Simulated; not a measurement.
Write a Python script for the program's Python interface that makes a polarisability from point charges of C₂H₆BN, SMILES CBC=N. Use (for the species named): B3LYP, def2-SVP basis, multiplicity 1.

```json
{"atom": "C", "x (Å)": "-1.2878", "y (Å)": "0.4402", "z (Å)": "-0.3767"}
{"atom": "B", "x (Å)": "-0.2772", "y (Å)": "-0.6988", "z (Å)": "-0.3350"}
{"atom": "C", "x (Å)": "1.1062", "y (Å)": "-0.4884", "z (Å)": "0.2958"}
{"atom": "N", "x (Å)": "1.5422", "y (Å)": "0.6551", "z (Å)": "0.8057"}
{"atom": "H", "x (Å)": "-2.2616", "y (Å)": "0.1214", "z (Å)": "-0.9001"}
{"atom": "H", "x (Å)": "-1.5758", "y (Å)": "0.8346", "z (Å)": "0.6410"}
{"atom": "H", "x (Å)": "-0.8916", "y (Å)": "1.3383", "z (Å)": "-0.9613"}
{"atom": "H", "x (Å)": "-0.5144", "y (Å)": "-1.7334", "z (Å)": "-0.7944"}
{"atom": "H", "x (Å)": "1.8437", "y (Å)": "-1.3020", "z (Å)": "0.3715"}
{"atom": "H", "x (Å)": "2.3995", "y (Å)": "0.7817", "z (Å)": "1.2564"}
```

The script, `field_c2h6bn.py`:
```python
"""Response of C2H6BN to a pair of distant point charges."""

import dft as az
from ase import Atoms
import numpy as np

BASIS = "def2-SVP"
FUNCTIONAL = "B3LYP"


def main() -> None:
    atoms = Atoms(["C", "B", "C", "N", "H", "H", "H", "H", "H", "H"], positions=[
        (-1.2878, 0.4402, -0.3767),
        (-0.2772, -0.6988, -0.335),
        (1.1062, -0.4884, 0.2958),
        (1.5422, 0.6551, 0.8057),
        (-2.2616, 0.1214, -0.9001),
        (-1.5758, 0.8346, 0.641),
        (-0.8916, 1.3383, -0.9613),
        (-0.5144, -1.7334, -0.7944),
        (1.8437, -1.302, 0.3715),
        (2.3995, 0.7817, 1.2564),
    ])
    mol = az.Crystal.molecule_from_ase(atoms)

    calc = (
        mol.calculation()
        .basis(gaussian=BASIS)
        .functional(FUNCTIONAL)
        .forces()
    )
    # charges +q and -q at -R and +R make a nearly even field 2 k q / R^2 at the centre
    centre = np.mean([site.position_ang for site in mol.cartesian_sites], axis=0)
    field = 2 * 14.399645 * 2.0 / 30.0 ** 2


    def dipole(axis, sign):
        arm = 30.0 * np.eye(3)[axis]
        pair = [{"charge": sign * 2.0, "position_ang": (centre - arm).tolist()}, {"charge": -sign * 2.0, "position_ang": (centre + arm).tolist()}]
        deck = calc.input().set(az.key.basis.gaussian.point_charges, pair)
        return np.array(az.Session.from_dict(deck).plan().execute().report["charge_distribution"]["dipole_moment_e_ang"])


    print(f"field {field:.4f} V/A")
    alpha = np.array([(dipole(axis, 1) - dipole(axis, -1)) / (2 * field) * 14.399645 for axis in range(3)])
    print("polarisability tensor (A^3)")
    print(np.array2string(alpha, precision=3, suppress_small=True))
    print(f"mean {np.trace(alpha) / 3:.3f} A^3 = {np.trace(alpha) / 3 / 0.14818471:.2f} bohr^3")


if __name__ == "__main__":
    main()
```

```console
$ python field_c2h6bn.py
field 0.0640 V/A
polarisability tensor (A^3)
[[6.84  0.258 1.251]
 [0.253 6.444 0.828]
 [1.232 0.828 4.781]]
mean 6.022 A^3 = 40.64 bohr^3
```

What to keep in mind:
- The geometry is a force-field or estimated start, not a minimum of this method, and the basis set is short of its limit. The field of two point charges is only nearly even.
- b3lyp holds the VWN-RPA fit, as in Gaussian; the form of ORCA and Turbomole is b3lyp5.
- Without diffuse functions polarisabilities are unreliable, as a rule too low, and they change with the bond lengths of this unrelaxed start.
- Timing: 16 s on 1 thread of Arm Neoverse V1, on a shared host, peak memory 0.21 GiB.
